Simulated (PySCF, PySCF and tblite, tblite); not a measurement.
# C₄H₇Cl₂NO: a path driven as rotation about a bond, and NMR exchange

How fast is rotation about a bond in C₄H₇Cl₂NO (`CNC(=O)CC(Cl)Cl`), and when do the exchanging lines merge?

Programs: PySCF 2.14.0 with density-fitted response routines of our own, and tblite 0.8.0. All values are computed, except where a source is named. Atoms count from 0 throughout.

## 1. The molecule as given

15 atoms, charge 0, multiplicity 1; geometry from: force field or distance geometry start.

Bonds of the start (Å): C0–H10 1.10, C0–H8 1.10, C0–H9 1.09, C0–N1 1.43, C2–C4 1.50, C2–O3 1.24, C4–C5 1.52, C4–H12 1.10, C4–H13 1.10, C5–Cl6 1.79, C5–Cl7 1.79, C5–H14 1.10, N1–C2 1.39, N1–H11 1.02.

## 2. GFN2-xTB relaxation, start minimum

The job: settings as JSON, then the geometry in Å.

```
{"job": {"xc": "GFN2-xTB", "basis": "xTB", "kind": "relax"}, "charge": 0, "multiplicity": 1}
C     -2.538900    -0.361700    -0.390500
N     -1.184700    -0.711100    -0.112800
C     -0.227000     0.252600     0.159600
O     -0.507000     1.453800     0.260500
C      1.151300    -0.298600     0.369700
C      2.192300     0.798500     0.229300
Cl     3.764400     0.209300     0.863000
Cl     2.436500     1.261900    -1.477600
H     -2.880700     0.424700     0.291300
H     -2.610500    -0.001000    -1.416000
H     -3.173900    -1.249800    -0.272400
H     -0.875100    -1.648800    -0.355700
H      1.163200    -0.720500     1.384000
H      1.346100    -1.113200    -0.348700
H      1.939500     1.711800     0.794300
```

Run with:

```
$ OMP_NUM_THREADS=1 python ens_run.py task.json out
```

The driver reads the study from task.json and runs its stages one after another.

Output:

```text
step      E/eV     max force
  0    -768.08754    2.328
  1    -768.14641    2.049
  2    -768.17247    0.633
  3    -768.18082    0.262
  4    -768.18697    0.184
  5    -768.19218    0.199
  6    -768.19416    0.132
  7    -768.19631    0.137
  8    -768.19737    0.132
  9    -768.19829    0.108
 10    -768.19935    0.096
 11    -768.20076    0.109
 12    -768.20212    0.083
 13    -768.20314    0.070
 14    -768.20396    0.065
 15    -768.20483    0.087
 16    -768.20569    0.096
 17    -768.20638    0.071
 18    -768.20691    0.060
 19    -768.20742    0.058
 20    -768.20801    0.070
 21    -768.20873    0.076
 22    -768.20961    0.084
 23    -768.21070    0.094
 24    -768.21214    0.107
 25    -768.21404    0.140
 26    -768.21643    0.173
 27    -768.21932    0.208
 28    -768.22258    0.224
 29    -768.22554    0.170
 30    -768.22791    0.107
 31    -768.22945    0.092
 32    -768.22982    0.198
 33    -768.23123    0.116
 34    -768.23197    0.095
 35    -768.23327    0.133
 36    -768.23378    0.076
 37    -768.23424    0.062
 38    -768.23507    0.076
 39    -768.23553    0.091
 40    -768.23642    0.089
 41    -768.23714    0.066
 42    -768.23790    0.063
 43    -768.23862    0.074
 44    -768.23947    0.092
 45    -768.24034    0.078
 46    -768.24104    0.055
 47    -768.24140    0.045
 48    -768.24156    0.033
 49    -768.24165    0.025
 50    -768.24173    0.022
 51    -768.24181    0.034
 52    -768.24188    0.041
 53    -768.24197    0.033
 54    -768.24206    0.020
 55    -768.24211    0.025
 56    -768.24218    0.031
 57    -768.24228    0.036
 58    -768.24245    0.048
 59    -768.24268    0.049
 60    -768.24293    0.043
 61    -768.24317    0.043
 62    -768.24342    0.043
 63    -768.24370    0.054
 64    -768.24396    0.041
 65    -768.24419    0.042
 66    -768.24443    0.041
 67    -768.24471    0.059
 68    -768.24501    0.063
 69    -768.24524    0.040
 70    -768.24538    0.023
 71    -768.24545    0.019
 72    -768.24549    0.015
 73    -768.24551    0.010
 74    -768.24553    0.010
 75    -768.24555    0.011
 76    -768.24557    0.014
 77    -768.24559    0.013
 78    -768.24562    0.014
 79    -768.24565    0.016
 80    -768.24569    0.025
 81    -768.24574    0.022
 82    -768.24577    0.018
 83    -768.24579    0.019
 84    -768.24582    0.018
 85    -768.24587    0.030
 86    -768.24594    0.037
 87    -768.24604    0.033
 88    -768.24614    0.035
 89    -768.24622    0.028
 90    -768.24627    0.018
 91    -768.24632    0.018
 92    -768.24637    0.019
 93    -768.24641    0.021
 94    -768.24646    0.016
 95    -768.24650    0.017
 96    -768.24653    0.014
 97    -768.24656    0.015
 98    -768.24660    0.020
 99    -768.24664    0.026
100    -768.24668    0.022
101    -768.24672    0.015
102    -768.24676    0.030
103    -768.24681    0.047
104    -768.24688    0.055
105    -768.24696    0.037
106    -768.24704    0.024
107    -768.24712    0.035
108    -768.24723    0.067
109    -768.24740    0.112
110    -768.24759    0.121
111    -768.24786    0.103
112    -768.24815    0.077
113    -768.24862    0.059
114    -768.24887    0.066
115    -768.24908    0.078
116    -768.24990    0.144
117    -768.25107    0.154
118    -768.24523    0.419
119    -768.24997    0.267
120    -768.24357    0.370
121    -768.25268    0.062
122    -768.25351    0.096
123    -768.25432    0.083
124    -768.25473    0.105
125    -768.25528    0.070
126    -768.25598    0.049
127    -768.25669    0.052
128    -768.25707    0.076
129    -768.25751    0.075
130    -768.25820    0.082
131    -768.25907    0.068
132    -768.25976    0.092
133    -768.25971    0.124
134    -768.26000    0.164
135    -768.26057    0.112
136    -768.26111    0.079
137    -768.26146    0.049
138    -768.26199    0.055
139    -768.26244    0.046
140    -768.26269    0.069
141    -768.26296    0.039
142    -768.26316    0.037
143    -768.26329    0.031
144    -768.26338    0.032
145    -768.26348    0.023
146    -768.26355    0.017
147    -768.26361    0.019
148    -768.26364    0.013
149    -768.26368    0.016
150    -768.26371    0.011
151    -768.26372    0.009
152    -768.26374    0.010
153    -768.26376    0.010
154    -768.26377    0.008
155    -768.26378    0.010
156    -768.26378    0.009
157    -768.26379    0.009
158    -768.26379    0.007
159    -768.26379    0.004
160    -768.26379    0.002
```

Relaxing gained 0.176 eV and moved the atoms by 0.66 Å on average (rms).

## 3. Relaxed scan, rotation

The job: settings as JSON, then the geometry in Å.

```
{"job": {"xc": "GFN2-xTB", "basis": "xTB", "coordinate": [["t", [3, 2, 1, 0], 0.25], ["t", [3, 2, 1, 11], 0.25], ["t", [4, 2, 1, 0], 0.25], ["t", [4, 2, 1, 11], 0.25]], "kind": "drive"}, "charge": 0, "multiplicity": 1}
C     -2.366623    -0.219315    -0.628853
N     -0.991486    -0.530989    -0.320883
C     -0.320380     0.079300     0.672131
O     -0.812425     0.886082     1.428560
C      1.154474    -0.333439     0.776175
C      2.006187     0.665676     0.017767
Cl     3.741375     0.318089     0.241933
Cl     1.636426     0.613748    -1.722565
H     -2.733026     0.451239     0.146261
H     -2.444786     0.273722    -1.599539
H     -2.967780    -1.129233    -0.638150
H     -0.494027    -1.118929    -0.970825
H      1.439852    -0.296690     1.829018
H      1.318141    -1.340093     0.391326
H      1.829664     1.688822     0.355733
```

Output:

```text
point  coordinate     E/eV
  0     12.800     -768.21788
  1     27.100     -768.08472
  2     41.600     -767.88307
  3     56.700     -767.68022
  4     72.400     -767.51473
  5     88.600     -767.46488
  6    104.600     -767.53768
  7    120.200     -767.69010
  8    135.300     -767.88787
  9    149.800     -768.04675
 10    164.200     -768.14484
 11    178.700     -768.19152
```

The highest point is number 5, 17.4 kcal/mol above the first.

## 4. Nudged elastic band, leg 1

Changed since step 3:

```diff
@@ -1,2 +1,2 @@
-{"job": {"xc": "GFN2-xTB", "basis": "xTB", "coordinate": [["t", [3, 2, 1, 0], 0.25], ["t", [3, 2, 1, 11], 0.25], ["t", [4, 2, 1, 0], 0.25], ["t", [4, 2, 1, 11], 0.25]], "kind": "drive"}, "charge": 0, "multiplicity": 1}
+{"job": {"xc": "GFN2-xTB", "basis": "xTB", "kind": "neb"}, "charge": 0, "multiplicity": 1}
 C     -2.366623    -0.219315    -0.628853
```

Output:

```text
image   E - E0 / eV
  0       0.0000
  1       0.0711
  2       0.2377
  3       0.8003
  4       0.4752
  5       0.1153
  6       0.0556
```

The run did not converge, so its numbers are no properties of the molecule.

## 5. Saddle search, leg 1

The job: settings as JSON, then the geometry in Å.

```
{"job": {"xc": "GFN2-xTB", "basis": "xTB", "kind": "saddle"}, "charge": 0, "multiplicity": 1}
C     -2.076679    -0.373130    -0.932630
N     -1.106167    -1.072463    -0.084181
C     -0.293304    -0.153043     0.645211
O     -0.717084     0.679524     1.394946
C      1.188666    -0.335452     0.351670
C      1.900018     1.005115     0.379827
Cl     3.661573     0.793432     0.479436
Cl     1.510706     1.922026    -1.091484
H     -1.539018     0.079867    -1.765157
H     -2.784843    -1.099101    -1.321981
H     -2.621934     0.408146    -0.393230
H     -1.624220    -1.644584     0.579508
H      1.597025    -0.982037     1.132832
H      1.323064    -0.840853    -0.605498
H      1.582197     1.612552     1.230730
```

Output:

```text
step      E/eV     max force
  0    -767.46488   0.1259
  1    -767.47297   0.1111
  2    -767.47554   0.1397
  3    -767.47549   0.1337
  4    -767.47623   0.1508
  5    -767.47562   0.2075
  6    -767.47779   0.0072
  7    -767.47790   0.0077
  8    -767.47793   0.0037
lowest wavenumbers (cm-1): -184.5 28.2 47.7 122.2 189.9 217.3
```

Point group C1; 1 imaginary mode, 184i cm⁻¹, carried by C0, N1, H11, O3. Steps downhill from it reached both ends.

## 6. Saddle search, other pyramid

The job: settings as JSON, then the geometry in Å.

```
{"job": {"xc": "GFN2-xTB", "basis": "xTB", "kind": "saddle"}, "charge": 0, "multiplicity": 1}
C     -0.750187    -2.372504     0.491259
N     -1.127707    -1.047411    -0.003956
C     -0.310241    -0.020614     0.561408
O     -0.725997     0.912473     1.186901
C      1.158512    -0.265010     0.268335
C      1.981732     0.993358     0.459912
Cl     3.719208     0.613812     0.482476
Cl     1.646811     2.139620    -0.858319
H     -0.941034    -2.400934     1.563324
H     -1.379778    -3.111411     0.001385
H      0.303166    -2.614953     0.314385
H     -1.006832    -1.038076    -1.014834
H      1.503226    -1.043020     0.955183
H      1.256438    -0.654501    -0.745707
H      1.737597     1.499265     1.396845
```

Output:

```text
step      E/eV     max force
  0    -767.24662   0.6214
  1    -767.30885   0.3374
  2    -767.33925   0.1597
  3    -767.34739   0.1317
  4    -767.35035   0.0689
  5    -767.35118   0.0841
  6    -767.35211   0.0235
  7    -767.35226   0.0161
  8    -767.35232   0.0081
  9    -767.35234   0.0042
 10    -767.35234   0.0028
lowest wavenumbers (cm-1): -185.4 19.6 55.1 115.3 193.7 198.1
```

Point group C1; 1 imaginary mode, 185i cm⁻¹, carried by C0, O3, N1, H11. It was not shown to link both ends.

## 7. Shieldings, start: PBE0/pcSseg-1 in acetone

The job: settings as JSON, then the geometry in Å.

```
{"job": {"kind": "nmr", "xc": "PBE0", "basis": "pcSseg-1", "solvent": "acetone", "pop": false}, "charge": 0, "multiplicity": 1}
C     -2.366623    -0.219315    -0.628853
N     -0.991486    -0.530989    -0.320883
C     -0.320380     0.079300     0.672131
O     -0.812425     0.886082     1.428560
C      1.154474    -0.333439     0.776175
C      2.006187     0.665676     0.017767
Cl     3.741375     0.318089     0.241933
Cl     1.636426     0.613748    -1.722565
H     -2.733026     0.451239     0.146261
H     -2.444786     0.273722    -1.599539
H     -2.967780    -1.129233    -0.638150
H     -0.494027    -1.118929    -0.970825
H      1.439852    -0.296690     1.829018
H      1.318141    -1.340093     0.391326
H      1.829664     1.688822     0.355733
```

Output:

```text
coarse grid: 14080 points
cycle   1  E = -1206.1429360770  dE =  1.156e+00  |g| = 8.605e-01  |ddm| = 3.469e+00
cycle   2  E = -1205.7673587044  dE =  3.756e-01  |g| = 1.633e+00  |ddm| = 2.034e+00
cycle   3  E = -1206.2851984037  dE = -5.178e-01  |g| = 1.674e-01  |ddm| = 1.484e+00
cycle   4  E = -1206.2900411215  dE = -4.843e-03  |g| = 7.844e-02  |ddm| = 1.688e-01
cycle   5  E = -1206.2912306712  dE = -1.190e-03  |g| = 2.041e-02  |ddm| = 6.129e-02
cycle   6  E = -1206.2913282812  dE = -9.761e-05  |g| = 3.886e-03  |ddm| = 1.939e-02
cycle   7  E = -1206.2913314808  dE = -3.200e-06  |g| = 1.117e-03  |ddm| = 3.996e-03
final grid: 128128 points
cycle   8  E = -1206.3451101328  dE = -3.297e-05  |g| = 1.204e-02  |ddm| = 2.542e-02
cycle   9  E = -1206.3450529960  dE =  5.714e-05  |g| = 2.097e-02  |ddm| = 2.300e-02
cycle  10  E = -1206.3451381596  dE = -8.516e-05  |g| = 2.124e-03  |ddm| = 1.556e-02
cycle  11  E = -1206.3451389726  dE = -8.130e-07  |g| = 4.346e-04  |ddm| = 1.672e-03
cycle  12  E = -1206.3451390103  dE = -3.776e-08  |g| = 1.324e-04  |ddm| = 4.473e-04
cycle  13  E = -1206.3451390141  dE = -3.809e-09  |g| = 3.897e-05  |ddm| = 1.294e-04
cycle  14  E = -1206.3451390145  dE = -3.467e-10  |g| = 7.768e-06  |ddm| = 3.238e-05
converged SCF energy = -1206.3451390145

GIAO shielding tensors (ppm)
atom      isotropic    diamagn.    paramagn.     s11        s22        s33       span
  0 C      160.393     243.332     -82.938    131.995    161.476    187.709     55.714
  1 N      130.614     328.832    -198.218     29.522    163.756    198.565    169.043
  2 C       17.231     247.288    -230.057    -65.565     22.506     94.754    160.320
  3 O      -28.911     403.076    -431.987   -302.564   -135.731    351.563    654.127
  4 C      130.506     249.737    -119.232    110.647    127.964    152.906     42.259
  5 C       99.982     243.580    -143.598     61.687    112.644    125.615     63.928
  6 Cl     663.802    1144.305    -480.504    358.154    610.636   1022.616    664.462
  7 Cl     680.389    1147.080    -466.691    434.421    615.628    991.117    556.696
  8 H       27.775      28.799      -1.024     23.242     27.915     32.169      8.927
  9 H       29.046      27.828       1.218     23.238     27.893     36.006     12.767
 10 H       29.000      26.719       2.281     23.467     26.872     36.661     13.194
 11 H       26.050      34.348      -8.298     19.881     28.378     29.893     10.012
 12 H       28.729      29.172      -0.443     24.458     28.575     33.153      8.695
 13 H       28.777      29.935      -1.159     26.004     29.600     30.726      4.722
 14 H       25.400      27.274      -1.874     21.493     25.299     29.407      7.914
```

Run time: 26 s. Hardware: 1 thread of Arm Neoverse V1, shared host; peak memory 0.9 GiB.

In short: HOMO -7.47 eV, LUMO -0.26 eV; dipole 3.66 D.

(Part 1 of 2 ends here.)
